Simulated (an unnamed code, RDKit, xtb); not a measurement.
# Isomers of C3H8FPSi, a sample narrowed down, part 2 of 2

A sample of isomers of C3H8FPSi is drawn. Aim: find which of them has the lowest free energy at 298.15 K, then its properties. The sample is small against all isomers, and the most stable one of this formula need not be in it.

xtb, the unnamed code and PySCF; isolated molecules. The steps go on from the part before.

## Step 10: c476b at MP2/def2-TZVPP

File input.yaml:

```yaml
crystal:
  periodic: [false, false, false]
  atoms:
    - {symbol: C, position_ang: [-2.521506, 0.720083, -0.131171]}
    - {symbol: C, position_ang: [-2.589713, -0.584586, 0.156737]}
    - {symbol: C, position_ang: [-2.581541, -1.173345, 1.535362]}
    - {symbol: F, position_ang: [-1.026754, -2.690222, 3.377786]}
    - {symbol: P, position_ang: [0.690245, -0.232039, 2.347770]}
    - {symbol: Si, position_ang: [-0.871671, -1.834982, 1.991835]}
    - {symbol: H, position_ang: [-2.496984, 1.480048, 0.656862]}
    - {symbol: H, position_ang: [-2.497210, 1.074797, -1.164647]}
    - {symbol: H, position_ang: [-2.607136, -1.304387, -0.671343]}
    - {symbol: H, position_ang: [-3.285705, -2.020900, 1.612447]}
    - {symbol: H, position_ang: [-2.874693, -0.429225, 2.294451]}
    - {symbol: H, position_ang: [-0.382075, -2.762315, 0.933982]}
    - {symbol: H, position_ang: [0.376589, 0.399071, 1.102850]}
    - {symbol: H, position_ang: [-0.211333, 0.592692, 3.092067]}
basis:
  gaussian:
    orbitals: def2-TZVPP
correlation:
  method: mp2
  frozen_orbitals: {P: 5, C: 1, H: 0, Si: 5, F: 1}
magnetization:
  spin_polarized: false
  initial_magnetization: 0
```

Run with:

```console
$ dft run input.yaml --threads 4 --pin off --max-ram 7830MiB --events-out events.jsonl --progress --plain --runs-dir runs
```

The program printed:

```text
Warning: RAYON_NUM_THREADS=4 ignored (pool sized by the plan → 4); use --threads N
Functional definition: HF
  name "HF"
  exchange = exact_x
  correlation = 0
1877 factors; integrals over basis functions are off by at most 1.0e-3 eV
mean field evaluation 1: about -23057.8252 eV, gradient 4.1e1 eV
mean field evaluation 2: about -23058.2092 eV, gradient 4.1e1 eV
mean field evaluation 4: about -23062.5635 eV, gradient 4.9e0 eV
mean field evaluation 8: about -23062.6611 eV, gradient 3.5e-1 eV
mean field evaluation 16: about -23062.6620 eV, gradient 1.8e-6 eV
mean field -23062.66198746 eV, -847.5371956053 hartree, gradient 1.8e-6 eV, S^2 0.000000; 0 other end points of the search recorded, 0 dependent functions left out
14 core orbitals not correlated: weight in the atoms' cores, before any rotation towards them, 1.000 or more for the frozen orbitals, at most 0.000 for the correlated occupied ones
reference -23062.66198746 eV, -847.5371956053 hartree; 18, 18 occupied and 288, 288 virtual orbitals, 1877 factors
second order -27.91715490 eV of doubles, -0.00000000 eV of singles
Total energy: -23090.57914236 eV, -848.5631321250 hartree
```

Wall time 7.2 s (4 threads of Arm Neoverse V1, shared host); peak memory 1 GiB.

## Step 11: c140b at CCSD(T)/def2-SVP

File input.yaml:

```yaml
crystal:
  periodic: [false, false, false]
  atoms:
    - {symbol: C, position_ang: [-1.323477, 0.627768, 0.824458]}
    - {symbol: C, position_ang: [-0.744921, -0.147092, 2.027215]}
    - {symbol: C, position_ang: [-2.793920, 0.158346, 0.835947]}
    - {symbol: F, position_ang: [-1.170044, 2.000144, 0.913208]}
    - {symbol: P, position_ang: [-1.881127, -3.213317, 0.503796]}
    - {symbol: Si, position_ang: [-2.190386, -1.373338, 1.800600]}
    - {symbol: H, position_ang: [-0.828436, 0.307013, -0.109646]}
    - {symbol: H, position_ang: [0.314842, -0.428767, 1.969480]}
    - {symbol: H, position_ang: [-0.913826, 0.439781, 2.946163]}
    - {symbol: H, position_ang: [-2.951172, -1.783100, 3.015209]}
    - {symbol: H, position_ang: [-0.913103, -2.572262, -0.330798]}
    - {symbol: H, position_ang: [-0.895133, -3.782803, 1.369679]}
    - {symbol: H, position_ang: [-3.373153, 0.809015, 1.512419]}
    - {symbol: H, position_ang: [-3.303244, 0.108851, -0.135790]}
basis:
  gaussian: {orbitals: def2-SVP}
correlation: {method: ccsd_t, frozen_orbitals: {P: 5, C: 1, H: 0, Si: 5, F: 1}}
```

Run with:

```console
$ dft run input.yaml --threads 4 --pin off --max-ram 7830MiB --events-out events.jsonl --progress --plain --runs-dir runs
```

The program printed (excerpt; [...] marks lines left out):

```text
Warning: RAYON_NUM_THREADS=4 ignored (pool sized by the plan → 4); use --threads N
[... 2 set-up lines as earlier in the session ...]
[...]
1310 factors; integrals over basis functions are off by at most 1.3e-3 eV
[...]
mean field -23047.69541810 eV, -846.9871843259 hartree, gradient 1.5e-6 eV, S^2 0.000000; 0 other end points of the search recorded, 0 dependent functions left out
14 core orbitals not correlated: weight in the atoms' cores, before any rotation towards them, 1.000 or more for the frozen orbitals, at most 0.000 for the correlated occupied ones
reference -23047.69541810 eV, -846.9871843259 hartree; 18, 18 occupied and 100, 100 virtual orbitals, 1310 factors
second order -22.23738258 eV of doubles, -0.00000000 eV of singles
cycle   1  -23.37799640 eV  change    -1.1e0 eV  update   1.1e-1
[...]
cycle   9  -24.12449585 eV  change   -5.9e-6 eV  update   2.5e-5
perturbative correction -0.72514708 eV, -0.0266486636 hartree
Total energy: -23072.54506102 eV, -847.9003918599 hartree
```

It took 14 s on 4 threads of Arm Neoverse V1, shared host; peak memory 0.87 GiB.

## Step 12: The ranking

Energies in kcal/mol from c476b; G adds the thermal terms to the CCSD(T)/def2-SVP + MP2/def2-TZVPP - MP2/def2-SVP energy. The columns left of the relaxed level are at the tight-binding geometries.

| label | SMILES | spin | r2SCAN-D4/def2-SVP | B3LYP-D3(BJ)/def2-SVP | HF/def2-SVP | MP2/def2-SVP | CCSD(T)/def2-SVP + MP2/def2-TZVPP - MP2/def2-SVP | G | share at equilibrium | T1 |
| --- | --- | --- | --- | --- | --- | --- | --- | --- | --- | --- |
| c476b | C=CC[Si@H](F)P | singlet | 0.0 | 0.0 | 0.0 | 0.0 | 0.0 | 0.0 | 100.0 % | 0.011 |
| c140b | F[C@H]1C[Si@H](P)C1 | singlet | 34.6 | 36.8 | 41.2 | 37.8 | 40.9 | 42.8 | < 0.1 % | 0.011 |
| c476bt | C=CC[Si@H](F)P | triplet | 93.9 | 62.7 | 43.4 | 68.6 | 68.3 | 64.4 | < 0.1 % | 0.013 |

Lowest found: c476b, `C=CC[Si@H](F)P`, a singlet. Bond lengths: C1–C2 1.338 Å, C2–C3 1.499 Å, C3–Si6 1.889 Å, F4–Si6 1.636 Å, P5–Si6 2.266 Å, C1–H7 1.095 Å, C1–H8 1.093 Å, C2–H9 1.097 Å, C3–H10 1.105 Å, C3–H11 1.103 Å, Si6–H12 1.490 Å, P5–H13 1.431 Å, P5–H14 1.431 Å. Some angles: C1–C2–C3 125.5°, C2–C3–Si6 111.4°, C3–Si6–F4 107.6°, C3–Si6–P5 114.5°, F4–Si6–P5 107.6°, C1–C2–H9 118.6°, C3–C2–H9 115.9°, C2–C1–H7 121.5°, C2–C1–H8 121.4°, C2–C3–H10 111.2°.

```xyz
14

C    -2.5215    0.7201   -0.1312
C    -2.5897   -0.5846    0.1567
C    -2.5815   -1.1733    1.5354
F    -1.0268   -2.6902    3.3778
P     0.6902   -0.2320    2.3478
Si   -0.8717   -1.8350    1.9918
H    -2.4970    1.4800    0.6569
H    -2.4972    1.0748   -1.1646
H    -2.6071   -1.3044   -0.6713
H    -3.2857   -2.0209    1.6124
H    -2.8747   -0.4292    2.2945
H    -0.3821   -2.7623    0.9340
H     0.3766    0.3991    1.1029
H    -0.2113    0.5927    3.0921
```

## Step 13: Results

The summary covers parts 1 to 2.

| quantity | value |
| --- | --- |
| lowest structure found | C=CC[Si@H](F)P, singlet |
| next finalist | F[C@H]1C[Si@H](P)C1, singlet, 42.8 kcal/mol higher in G |
| share at equilibrium, among the finalists | 100.0 % |
| funnel | 21 starts, 20 minima at GFN2-xTB, 6 screening runs, 3 relaxed, 3 ranked |

The search ends on `C=CC[Si@H](F)P`. Among the finalists first place is clear (42.8 kcal/mol); structures outside the list aren't covered. r2SCAN-D4/def2-SVP, B3LYP-D3(BJ)/def2-SVP, HF/def2-SVP and MP2/def2-SVP already put its bonding pattern lowest among the structures in one piece. 2 minima inside the window were never screened. Lowest found is not proven lowest: the search is finite, and each finalist counts with one conformer. Only 7 drawn patterns were tried, so whole families of isomers are missing, and the result ranks this sample alone. The lowest isomer need not be the one that is made and kept in a bottle, which depends on barriers.
